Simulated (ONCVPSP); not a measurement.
# O: generating and testing an ONCV potential

Aim: build the potential from the settings below, then test how well it stands in for the atom: other configurations, scattering, ghost states and the plane-wave cutoff that it needs.

Method: ONCVPSP 4.0.1.1 (patched build), PBEsol, scalar-relativistic.

### 1 Settings

The settings as typed:

| Property | Result |
| --- | --- |
| element | oxygen (O, Z = 8) |
| type | optimised norm-conserving Vanderbilt (ONCV) |
| frozen core | [He] |
| valence charge | 6 |
| reference configuration | 2s2 2p4 |
| partial waves | 2s: rc 0.75 bohr, ncon 4, nbas 8, qcut 7.8 1/bohr, 2 projectors, debl 1.6 Ha; 2p: rc 1.45 bohr, ncon 3, nbas 7, qcut 9 1/bohr, 1 projector; d scattering state at 0.05 Ha: rc 1.20 bohr, ncon 4, nbas 7, qcut 8.5 1/bohr, 2 projectors, debl 3.4 Ha |
| local potential | polynomial inside 0.70 bohr (lpopt 5, dvloc0 0 Ha) |
| core correction | polynomial model core, fcfact 0.7 |

The nodes and maxima of the atom's own shells, from an earlier all-electron run, set the scale for the radii.

All-electron outer shells of the reference configuration (PBEsol, scalar-relativistic, ld1.x):

```csv
shell,level (eV),outermost node (bohr),outermost maximum (bohr)
1s,-512.77,–,0.13
2s,-23.81,0.28,0.87
2p,-8.97,–,0.82
```

### 2 Generating the potential

O.dat reads:

```
# ATOM AND REFERENCE CONFIGURATION
# atsym  z   nc   nv     iexc    psfile
  O 8.00    1    2  -116133      upf
#
#   n    l    f
    1    0    2.00
    2    0    2.00
    2    1    4.00
#
# PSEUDOPOTENTIAL AND OPTIMIZATION
# lmax
    2
#
#   l,   rc,      ep,       ncon, nbas, qcut
    0    0.75    0.00    4    8    7.80
    1    1.45    0.00    3    7    9.00
    2    1.20    0.05    4    7    8.50
#
# LOCAL POTENTIAL
# lloc, lpopt,  rc(5),   dvloc0
    4    5    0.70    0.00
#
# VANDERBILT-KLEINMAN-BYLANDER PROJECTORs
# l, nproj, debl
    0    2    1.60
    1    1    3.70
    2    2    3.40
#
# MODEL CORE CHARGE
# icmod, fcfact, rcfact
    1    0.70    0.00
#
# LOG DERIVATIVE ANALYSIS
# epsh1, epsh2, depsh
   -2.00    5.00    0.02
#
# OUTPUT GRID
# rlmax, drl
    6.00    0.01
#
# TEST CONFIGURATIONS
# ncnf
    4
# nvcnf
#   n    l    f
    2
    2    0    2.00
    2    1    3.00
#
    2
    2    0    2.00
    2    1    2.00
#
    2
    2    0    2.00
    2    1    1.00
#
    2
    2    0    0.00
    2    1    6.00
#
```

On the command line:

```sh
$ oncvpsp.x < O.dat > O.out
```

What the program wrote to O.out (without the consistency checks and plot data):

```text
ONCVPSP  (Optimized Norm-Conservinng Vanderbilt PSeudopotential)
scalar-relativistic version 4.0.1.1, modified

#   n    l    f        energy (Ha)
    1    0    2.00    -1.8844056E+01
    2    0    2.00    -8.7494968E-01
    2    1    4.00    -3.2979645E-01

Reference configufation results
  iterations    23
  all-electron total energy (Ha)   -7.47488464D+01

Begin loop to  construct optimized pseudo wave functions
and semi-local pseudopoentials for all angular momenta

   Wellstate for l =  0  n =  3
     eigenvalue =   0.7251
     asymptotic potential =   1.2251
     half-point radius =  2.9184

Calculating optimized projector #   1

 for l=   0

    Fraction of norm inside rc  0.229403
    Optimizing pswf for qcut=   7.79 a_B^-1,  ecut=  30.36 Ha
    Residual kinetic energy error=  5.29D-03 Ha

    Energy error per electron        Cutoff
         Ha          eV             Ha
         0.01000     0.27211       26.40
         0.00100     0.02721       76.52
         0.00010     0.00272      272.10
         0.00001     0.00027      320.19

Calculating optimized projector #   2

 for l=   0

    Fraction of norm inside rc  0.059486
    Optimizing pswf for qcut=   7.79 a_B^-1,  ecut=  30.36 Ha
    Residual kinetic energy error=  2.07D-03 Ha

    Energy error per electron        Cutoff
         Ha          eV             Ha
         0.01000     0.27211       20.23
         0.00100     0.02721       36.82
         0.00010     0.00272      322.52
         0.00001     0.00027      420.44

Calculating optimized projector #   1

 for l=   1

    Fraction of norm inside rc  0.685471
    Optimizing pswf for qcut=   8.99 a_B^-1,  ecut=  40.44 Ha
    Residual kinetic energy error=  1.85D-06 Ha

    Energy error per electron        Cutoff
         Ha          eV             Ha
         0.01000     0.27211       22.12
         0.00100     0.02721       28.56
         0.00010     0.00272       33.25
         0.00001     0.00027       37.38

   Wellstate for l =  2  n =  3
     eigenvalue =   0.0500
     asymptotic potential =   0.5500
     half-point radius = 39.7687

   Wellstate for l =  2  n =  4
     eigenvalue =   3.4500
     asymptotic potential =   3.9500
     half-point radius =  2.4716

Calculating optimized projector #   1

 for l=   2

    Fraction of norm inside rc  0.000006
    Optimizing pswf for qcut=   8.50 a_B^-1,  ecut=  36.14 Ha
    Residual kinetic energy error=  7.01D-10 Ha

    Energy error per electron        Cutoff
         Ha          eV             Ha
         0.01000     0.27211        0.01
         0.00100     0.02721        0.10
         0.00010     0.00272        0.41
         0.00001     0.00027        1.77

Calculating optimized projector #   2

 for l=   2

    Fraction of norm inside rc  0.177586
    Optimizing pswf for qcut=   8.50 a_B^-1,  ecut=  36.14 Ha
    Residual kinetic energy error=  1.94D-04 Ha

    Energy error per electron        Cutoff
         Ha          eV             Ha
         0.01000     0.27211       19.22
         0.00100     0.02721       29.65
         0.00010     0.00272       38.86
         0.00001     0.00027       74.04

Construct Vanderbilt / Kleinmman-Bylander projectors

B matrix Hermiticity error, ll=   0
   1   2    8.1062E-05

  Orthonormal projector coefficients  6.2312E+01  8.6946E+00

B matrix Hermiticity error, ll=   2
   1   2    5.7749E-07

  Orthonormal projector coefficients -2.9435E+00 -1.9602E+00

Model core correction analysis
  based on d2Exc/dn_idn_j

d2excae - all-electron derivatives

   -4.719950D-02   -3.900512D-02
   -3.943447D-02   -3.625393D-02

d2excps - pseudofunction derivatives with no core correction

   -4.658734D-02   -4.124545D-02
   -4.167402D-02   -3.752284D-02

rms 2nd derivative error    1.733462E-03

Polynomial model core charge

d2excps - pseudofunction derivatives with core correction

   -4.553973D-02   -4.051902D-02
   -4.094753D-02   -3.687344D-02

rms 2nd derivative error    1.389235E-03

Pseudoatom total energy  -15.645411

Diagnostic tests using Vanderbilt-Kleinman-Bylander pseudopotentials
  1 or more projectors used as specified by nproj input data

   l    rcore       rmatch      e in        delta e   norm test  slope test

   0   0.7525286   0.7753770  -0.8749497  -0.0000148   1.0000486   1.0000052
   0   0.7525286   0.7753770   0.7250503   0.0000353   1.0002184   1.0002184

   1   1.4531180   1.4972378  -0.3297964  -0.0000138   0.9999960   0.9999812

   2   1.2071562   1.2438081   0.0500000   0.0000085   1.0000468   1.0000468
   2   1.2071562   1.2438081   3.4500000   0.0000312   1.0001604   1.0001604

 Testing for bound ghosts
   n   l    E NL Schr. Eq   E Basis Diag.   E Cutoff

   1   0       -0.874964       -0.750618    459.39

   2   1       -0.329810       -0.325214     72.95

 Testing for highly-localized positive-energy ghosts
       l    <radius>/rc     E Basis Diag.   E Cutoff

Test configuration 0

   n   l     f        eae           eps        diff
   1   0  2.0000  -18.84405558
   2   0  2.0000   -0.87494968   -0.87496444   -1.48D-05
   2   1  4.0000   -0.32979645   -0.32981028   -1.38D-05

    Total energies and differences
      AE_ref= -7.47488464D+01  AE_tst= -7.47488464D+01  dif=  0.00D+00
      PS_ref= -1.56454109D+01  PS_tst= -1.56454109D+01  dif= -1.42D-14
      PSP excitation error=  1.42D-14

Test configuration 1

   n   l     f        eae           eps        diff
   1   0  2.0000  -19.53636641
   2   0  2.0000   -1.45099116   -1.45171933   -7.28D-04
   2   1  3.0000   -0.89529505   -0.89335864    1.94D-03

    Total energies and differences
      AE_ref= -7.47488464D+01  AE_tst= -7.41476423D+01  dif=  6.01D-01
      PS_ref= -1.56454109D+01  PS_tst= -1.50448016D+01  dif=  6.01D-01
      PSP excitation error=  5.95D-04

Test configuration 2

   n   l     f        eae           eps        diff
   1   0  2.0000  -20.42356599
   2   0  2.0000   -2.13629191   -2.13456885    1.72D-03
   2   1  2.0000   -1.58428943   -1.57299596    1.13D-02

    Total energies and differences
      AE_ref= -7.47488464D+01  AE_tst= -7.29173588D+01  dif=  1.83D+00
      PS_ref= -1.56454109D+01  PS_tst= -1.38201904D+01  dif=  1.83D+00
      PSP excitation error=  6.27D-03

Test configuration 3

   n   l     f        eae           eps        diff
   1   0  2.0000  -21.48996181
   2   0  2.0000   -2.91170515   -2.89964120    1.21D-02
   2   1  1.0000   -2.37983204   -2.34447630    3.54D-02

    Total energies and differences
      AE_ref= -7.47488464D+01  AE_tst= -7.09436692D+01  dif=  3.81D+00
      PS_ref= -1.56454109D+01  PS_tst= -1.18682048D+01  dif=  3.78D+00
      PSP excitation error=  2.80D-02

Test configuration 4

   n   l     f        eae           eps        diff
   1   0  2.0000  -18.89337955
   2   1  6.0000   -0.36004742   -0.36200544   -1.96D-03

    Total energies and differences
      AE_ref= -7.47488464D+01  AE_tst= -7.36556404D+01  dif=  1.09D+00
      PS_ref= -1.56454109D+01  PS_tst= -1.45535959D+01  dif=  1.09D+00
      PSP excitation error=  1.39D-03
```

Run time: 4.4 s. Hardware: 1 thread of Intel Xeon Platinum 8259CL at 2.50GHz, shared host.

All-electron and pseudo partial waves u(r) = r·R(r), from the program's wave files:

| r (bohr) | 2s AE | 2s PS |
| --- | --- | --- |
| 0.072 | -0.3942 | 0.0672 |
| 0.145 | -0.3797 | 0.1385 |
| 0.217 | -0.1949 | 0.2207 |
| 0.290 | 0.0451 | 0.3197 |
| 0.362 | 0.2774 | 0.4263 |
| 0.435 | 0.4829 | 0.5398 |
| 0.507 | 0.6473 | 0.6573 |
| 0.580 | 0.7740 | 0.7720 |
| 0.652 | 0.8625 | 0.8616 |
| 0.725 | 0.9202 | 0.9202 |
| 0.798 | 0.9513 | 0.9513 |
| 0.870 | 0.9608 | 0.9608 |
| 0.942 | 0.9539 | 0.9539 |
| 1.015 | 0.9342 | 0.9342 |
| 1.088 | 0.9051 | 0.9050 |
| 1.160 | 0.8698 | 0.8697 |
| 1.232 | 0.8301 | 0.8300 |
| 1.305 | 0.7870 | 0.7870 |
| 1.378 | 0.7426 | 0.7425 |
| 1.450 | 0.6983 | 0.6983 |
| 1.522 | 0.6545 | 0.6544 |
| 1.595 | 0.6110 | 0.6109 |
| 1.668 | 0.5688 | 0.5688 |
| 1.740 | 0.5289 | 0.5289 |
| 1.812 | 0.4909 | 0.4909 |
| 1.885 | 0.4543 | 0.4543 |

Densities times 4π (e/bohr³); a dash where the program caps the true core:

| r (bohr) | pseudo valence | true core | model core |
| --- | --- | --- | --- |
| 0.072 | 2.127 | – | 106.6 |
| 0.217 | 5.037 | – | 68.03 |
| 0.362 | 8.765 | 14.67 | 14.58 |
| 0.507 | 10.72 | 1.784 | 1.784 |
| 0.652 | 10.23 | 0.2272 | 0.2272 |
| 0.798 | 7.921 | 0.02923 | 0.02923 |
| 0.942 | 5.511 | 0.003972 | 0.003972 |
| 1.088 | 3.645 | 0.0005357 | 0.0005357 |
| 1.232 | 2.41 | 7.556e-05 | 7.556e-05 |
| 1.378 | 1.598 | 1.047e-05 | 1.047e-05 |
| 1.522 | 1.073 | 1.552e-06 | 1.552e-06 |
| 1.668 | 0.7185 | 2e-07 | 2e-07 |
| 1.812 | 0.4859 | 0 | 0 |

### 3 Transferability, from the output's test configurations

Excitation and ionisation energies from 2s2 2p4, with the error of the potential.

| valence configuration | charge | ΔE all-electron (eV) | error AE − PS (meV) |
| --- | --- | --- | --- |
| 2s2 2p3 | +1 | 16.360 | +16 |
| 2s2 2p2 | +2 | 49.837 | +171 |
| 2s2 2p1 | +3 | 103.545 | +762 |
| 2s0 2p6 | 0 | 29.748 | +38 |

### 4 Logarithmic derivatives

Taken from the files of the generation run. The phase is arctan(r·R′/R) of the radial function R, unwrapped, with energies in Ha. A pole is an energy at which the radial function vanishes at the test radius. The pseudo phase is shifted by a multiple of π to meet the all-electron one at the reference energy. Levels narrower than the energy grid can be missing from the poles. The last column is the largest difference on the grid between −0.5 and +0.5 Ha.

| channel | radius (bohr) | reference (Ha) | poles AE | poles PS | window around the reference with phases within 0.05 rad (Ha) | largest difference near zero (rad) |
| --- | --- | --- | --- | --- | --- | --- |
| s | 0.76 | -0.87 | none | none | the whole range | 0.000 |
| p | 1.47 | -0.33 | 0.54 | 0.55 | below 1.8 | 0.004 |
| d | 1.22 | 0.05 | none | none | the whole range | 0.000 |

Phases (rad) along the scan:

| E (Ha) | p AE | p PS | s AE | s PS |
| --- | --- | --- | --- | --- |
| -1.98 | 0.941 | 0.944 | -0.230 | -0.230 |
| -1.62 | 0.774 | 0.780 | -0.351 | -0.351 |
| -1.26 | 0.461 | 0.468 | -0.467 | -0.467 |
| -0.90 | -0.134 | -0.128 | -0.575 | -0.575 |
| -0.54 | -0.815 | -0.814 | -0.674 | -0.674 |
| -0.18 | -1.218 | -1.218 | -0.763 | -0.763 |
| 0.18 | -1.434 | -1.432 | -0.843 | -0.843 |
| 0.54 | -1.573 | -1.567 | -0.914 | -0.914 |
| 0.90 | -1.680 | -1.669 | -0.978 | -0.978 |
| 1.26 | -1.780 | -1.759 | -1.034 | -1.034 |
| 1.62 | -1.890 | -1.854 | -1.084 | -1.084 |
| 1.98 | -2.034 | -1.967 | -1.128 | -1.128 |
| 2.34 | -2.252 | -2.120 | -1.168 | -1.168 |
| 2.70 | -2.622 | -2.354 | -1.204 | -1.204 |
| 3.06 | -3.187 | -2.729 | -1.237 | -1.237 |
| 3.42 | -3.726 | -3.246 | -1.266 | -1.266 |
| 3.78 | -4.057 | -3.715 | -1.293 | -1.293 |
| 4.14 | -4.247 | -4.019 | -1.318 | -1.318 |
| 4.50 | -4.365 | -4.204 | -1.340 | -1.341 |
| 4.86 | -4.445 | -4.322 | -1.361 | -1.362 |

### 5 Plane-wave cutoff and ghosts

From the same output: the cutoffs (Ha) at which the residual kinetic energy of the hardest occupied pseudo-wave falls to 1 and 0.1 mHa per electron are 77 Ha and 272 Ha.

The program's own ghost test: no bound ghost flagged; no localised positive-energy state flagged.

Cutoff (Ha) at which the first wave of each channel reaches a given error (Ha per electron):

| error | s | p | d |
| --- | --- | --- | --- |
| 1.0e-02 | 26.4 | 22.1 | 0.0 |
| 3.2e-03 | 34.3 | 25.4 | 0.0 |
| 1.0e-03 | 76.5 | 28.6 | 0.1 |
| 3.2e-04 | 218.4 | 31.1 | 0.2 |
| 1.0e-04 | 272.1 | 33.3 | 0.4 |
| 3.2e-05 | 299.5 | 35.4 | 0.8 |
| 1.0e-05 | 320.2 | 37.4 | 1.8 |

### 6 What came out

| quantity | value |
| --- | --- |
| cutoffs for 1 and 0.1 mHa per electron, occupied waves | 77 Ha and 272 Ha |
| bound ghosts | none found |
| GHOST(+) flags | none at low energy |
| largest test error (AE − PS) | +762 meV, for 2s2 2p1 |
| largest phase difference near zero energy, channels read | 0.004 rad |
| rms error of d²Exc/dn², without and with the model core | 1.73 and 1.39 mHa |

What this shows: The worst unpolarised test, 2s2 2p1, is off by 762 meV on 103.5 eV; by total energies transferability rates as poor. That test lies far up in energy; among those under 40 eV, nearer to bonding, the largest error is 38 meV. It counts as very hard, with 77 Ha needed at the looser tolerance. The tighter tolerance needs 272 Ha, and converged work needs a cutoff nearer that. At the looser tolerance the 2s wave is the slowest; 2p needs 29 Ha. It is free of bound ghosts as far as tested. Near zero energy the phases of the channels with partial waves agree within 0.004 rad. These are tests on the free atom; a crystal test is still owed.
